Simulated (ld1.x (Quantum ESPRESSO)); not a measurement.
# A PAW potential for Cr, from input to tests

Task: generate the file, and judge it by its errors in other configurations, its logarithmic derivatives, its ghosts and its cutoff.

Program: ld1.x (Quantum ESPRESSO) 7.5. Reference atom: PBE, scalar-relativistic, spherical and spin-unpolarised. All values are calculated.

**1. Settings**

The settings as typed:

* element: chromium (Cr, Z = 24)
* type: PAW
* frozen core: [Ne]
* valence charge: 14
* reference configuration: 3s2 3p6 3d5 4s0 4p1
* partial waves: 3s (bound): rcut 1.35, rcutus 1.45 bohr; 4s (bound, empty): rcut 1.35, rcutus 1.45 bohr; 3p (bound): rcut 1.35, rcutus 1.50 bohr; 4p (bound): rcut 1.35, rcutus 1.50 bohr; 3d (bound): rcut 0.80, rcutus 1.00 bohr; 3d channel at 0.1 Ry: rcut 0.80, rcutus 1.00 bohr
* local potential: all-electron potential smoothed inside 1.40 bohr (lloc = -1)
* core correction: Bessel-smoothed model core inside 0.65 bohr
* augmentation charge: BESSEL, radius 0.80 bohr

**2. Generating the potential**

Input file Cr.in:

```
 &input
   title='Cr', zed=24., rel=1, dft='PBE', iswitch=3,
   config='[Ar] 3d5 4s0 4p1',
   nld=3, rlderiv=1.65, eminld=-8.0, emaxld=5.0, deld=0.04
 /
 &inputp
   pseudotype=3, lpaw=.true., tm=.true., lloc=-1, rcloc=1.40,
   nlcc=.true., new_core_ps=.true., rcore=0.65,
   which_augfun='BESSEL', rmatch_augfun=0.80,
   file_pseudopw='Cr.UPF', file_wfcaegen='ae.wfc', file_wfcncgen='nc.wfc', file_beta='beta', file_chi='chi', file_wfcusgen='us.wfc'
 /
6
3S  1  0   2.00   0.00  1.35  1.45  0.0
4S  2  0   0.00   0.00  1.35  1.45  0.0
3P  2  1   6.00   0.00  1.35  1.50  0.0
4P  3  1   1.00   0.00  1.35  1.50  0.0
3D  3  2   5.00   0.00  0.80  1.00  0.0
3D  3  2   0.00   0.10  0.80  1.00  0.0
 &test
   configts(1)='3s2 3p6 3d5 4s0 4p1'
 /
```

On the command line:

```sh
ld1.x < Cr.in > Cr.out
```

Output in Cr.out (without the banner and most projector matrices):

```text
     Program LD1 v.7.5
     --------------------------- All-electron run ----------------------------

     Cr
     scalar relativistic calculation

     atomic number is 24.00
     dft =PBE   lsd =0 sic =0 latt =0  beta=0.20 tr2=1.0E-14
     Exchange-correlation= PBE
                           (   1   4   3   4   0   0   0)
     mesh =1183 r(mesh) =  99.18097 a.u. xmin = -7.00 dx = 0.01250
     1 Ry =  13.60569312 eV, c = 137.03599908

     n l     nl                  e(Ry)          e(Ha)          e(eV)
     1 0     1S 1( 2.00)      -432.3462      -216.1731     -5882.3696
     2 0     2S 1( 2.00)       -49.1281       -24.5640      -668.4213
     2 1     2P 1( 6.00)       -41.3050       -20.6525      -561.9833
     3 0     3S 1( 2.00)        -5.5408        -2.7704       -75.3868
     3 1     3P 1( 6.00)        -3.4438        -1.7219       -46.8555
     3 2     3D 1( 5.00)        -0.3139        -0.1569        -4.2708
     4 0     4S 1( 0.00)        -0.3637        -0.1819        -4.9487
     4 1     4P 1( 1.00)        -0.1269        -0.0635        -1.7268

     final scf error:  3.8E-15 reached in  31 iterations

     Etot =   -2100.829013 Ry,   -1050.414507 Ha,  -28583.234856 eV

     Ekin =    2122.096101 Ry,    1061.048050 Ha,   28872.588323 eV
     Encl =   -5011.176221 Ry,   -2505.588111 Ha,  -68180.525848 eV
     Eh   =     885.406081 Ry,     442.703040 Ha,   12046.563425 eV
     Exc  =     -97.154974 Ry,     -48.577487 Ha,   -1321.860756 eV

     normalization and overlap integrals

     s(1S/1S) =  1.000000  <r> =   0.0636  <r2> =    0.0054  r(max) =   0.0417
     s(2S/2S) =  1.000000  <r> =   0.2931  <r2> =    0.1015  r(max) =   0.2428
     s(2P/2P) =  1.000000  <r> =   0.2598  <r2> =    0.0831  r(max) =   0.1988
     s(3S/3S) =  1.000000  <r> =   0.9025  <r2> =    0.9413  r(max) =   0.7764
     s(3P/3P) =  1.000000  <r> =   0.9668  <r2> =    1.1050  r(max) =   0.7961
     s(3D/3D) =  1.000000  <r> =   1.4690  <r2> =    3.0518  r(max) =   0.8369
     s(4S/4S) =  1.000000  <r> =   3.3457  <r2> =   13.0371  r(max) =   2.6763
     s(4P/4P) =  1.000000  <r> =   4.8932  <r2> =   28.4813  r(max) =   3.7979

     ------------------------ End of All-electron run ------------------------

     --------------------- Generating PAW atomic setup --------------------

      Generating local potential from pseudized AE potential:
      Matching radius rcloc =   1.4000

      Local pseudo, rcloc= 1.415 Estimated cut-off energy=    12.36 Ry

      Computing core charge for nlcc:

       r > 0.65 : true rho core
      Core charge pseudized with two Bessel functions
      Integrated core pseudo-charge :   2.49
      Wfc-us  3S rcutus= 1.451  Estimated cut-off energy=    25.51 Ry
      Wfc-us  4S rcutus= 1.451  Estimated cut-off energy=    51.69 Ry
      Wfc-us  3P rcutus= 1.487  Estimated cut-off energy=    37.64 Ry
      Wfc-us  4P rcutus= 1.487  Estimated cut-off energy=    68.62 Ry
      Wfc-us  3D rcutus= 0.997  Estimated cut-off energy=   112.61 Ry
      Wfc-us  3D rcutus= 0.997  Estimated cut-off energy=   113.74 Ry

     Required augmentation: BESSEL   radius:    0.800000
     Suggested rho cutoff for augmentation: 152.80 Ry

     Estimated PAW energy = -247.300660 Ryd

     The PAW screened D coefficients
     3.90760     1.91482     0.00000     0.00000     0.00000     0.00000
     1.91482     0.63191     0.00000     0.00000     0.00000     0.00000
     0.00000     0.00000    -1.64087    -0.08906     0.00000     0.00000
     0.00000     0.00000    -0.08906    -0.07045     0.00000     0.00000
     0.00000     0.00000     0.00000     0.00000    -2.31172    -1.90904
     0.00000     0.00000     0.00000     0.00000    -1.90904    -1.57616

     The PAW descreened D coefficients (US)
    -0.57458    -0.93137     0.00000     0.00000     0.00000     0.00000
    -0.93137    -0.69997     0.00000     0.00000     0.00000     0.00000
     0.00000     0.00000     1.65296    -0.44389     0.00000     0.00000
     0.00000     0.00000    -0.44389    -0.34403     0.00000     0.00000
     0.00000     0.00000     0.00000     0.00000    -1.27366    -1.02721
     0.00000     0.00000     0.00000     0.00000    -1.02721    -0.82727

     ------------------- End of pseudopotential generation -------------------

     [... the all-electron block is printed once more ...]


     Computing logarithmic derivative in   1.65403
     Computing logarithmic derivative in   1.65403
     Computing the partial wave expansion
     R is outside the sphere for l=    0 j= 0.00
     R is outside the sphere for l=    0 j= 0.00
     R is outside the sphere for l=    1 j= 0.00
     R is outside the sphere for l=    1 j= 0.00
     R is outside the sphere for l=    2 j= 0.00
     R is outside the sphere for l=    2 j= 0.00

     ---------------------- Testing the pseudopotential ----------------------

     Cr
     scalar relativistic calculation

     atomic number is 24.00   valence charge is 14.00
     dft = SLA  PW   PBX  PBC   lsd =0 sic =0 latt =0  beta=0.20 tr2=1.0E-14
     mesh =1183 r(mesh) =  99.18097 xmin = -7.00 dx = 0.01250

     n l     nl             e AE (Ry)        e PS (Ry)    De AE-PS (Ry)
     1 0     3S   1( 2.00)       -5.54083       -5.54083       -0.00000
     2 1     3P   1( 6.00)       -3.44382       -3.44382        0.00000
     3 2     3D   1( 5.00)       -0.31390       -0.31390        0.00000
     2 0     4S   1( 0.00)       -0.36372       -0.36372       -0.00000
     3 1     4P   1( 1.00)       -0.12692       -0.12692       -0.00000

     eps = 5.6E-15  iter = 10

     Etot =   -2100.829013 Ry,   -1050.414507 Ha,  -28583.234856 eV
     Etotps =  -247.300656 Ry,    -123.650328 Ha,   -3364.696836 eV

     Ekin =     199.157595 Ry,      99.578797 Ha,    2709.677117 eV
     Encl =    -495.125125 Ry,    -247.562562 Ha,   -6736.520501 eV
     Ehrt =     145.821858 Ry,      72.910929 Ha,    1984.007450 eV
     Ecxc =     -97.154984 Ry,     -48.577492 Ha,   -1321.860902 eV
     (Ecc =      -6.636034 Ry,      -3.318017 Ha,     -90.287839 eV)

     ---------------------- End of pseudopotential test ----------------------
```

It took 2.3 s on 1 thread of Intel Xeon 6975P-C, shared host. (Generation and the later configuration tests together.)

All-electron and pseudo partial waves u(r) = r·R(r), from the program's wave files:

| r (bohr) | 4p AE | 4p PS |
| --- | --- | --- |
| 0.075 | 0.0607 | -0.0082 |
| 0.150 | 0.0956 | -0.0318 |
| 0.225 | 0.0722 | -0.0674 |
| 0.300 | 0.0180 | -0.1101 |
| 0.375 | -0.0422 | -0.1541 |
| 0.450 | -0.0945 | -0.1937 |
| 0.525 | -0.1330 | -0.2239 |
| 0.600 | -0.1563 | -0.2412 |
| 0.675 | -0.1655 | -0.2442 |
| 0.750 | -0.1628 | -0.2330 |
| 0.825 | -0.1507 | -0.2098 |
| 0.900 | -0.1314 | -0.1776 |
| 0.975 | -0.1071 | -0.1399 |
| 1.050 | -0.0793 | -0.1000 |
| 1.125 | -0.0495 | -0.0607 |
| 1.200 | -0.0185 | -0.0233 |
| 1.275 | 0.0129 | 0.0114 |
| 1.350 | 0.0441 | 0.0438 |
| 1.425 | 0.0746 | 0.0746 |
| 1.500 | 0.1043 | 0.1043 |
| 1.575 | 0.1329 | 0.1329 |
| 1.650 | 0.1602 | 0.1602 |
| 1.725 | 0.1863 | 0.1863 |
| 1.800 | 0.2109 | 0.2109 |
| 1.875 | 0.2342 | 0.2342 |
| 1.950 | 0.2561 | 0.2561 |

[end of part 1 of 2]
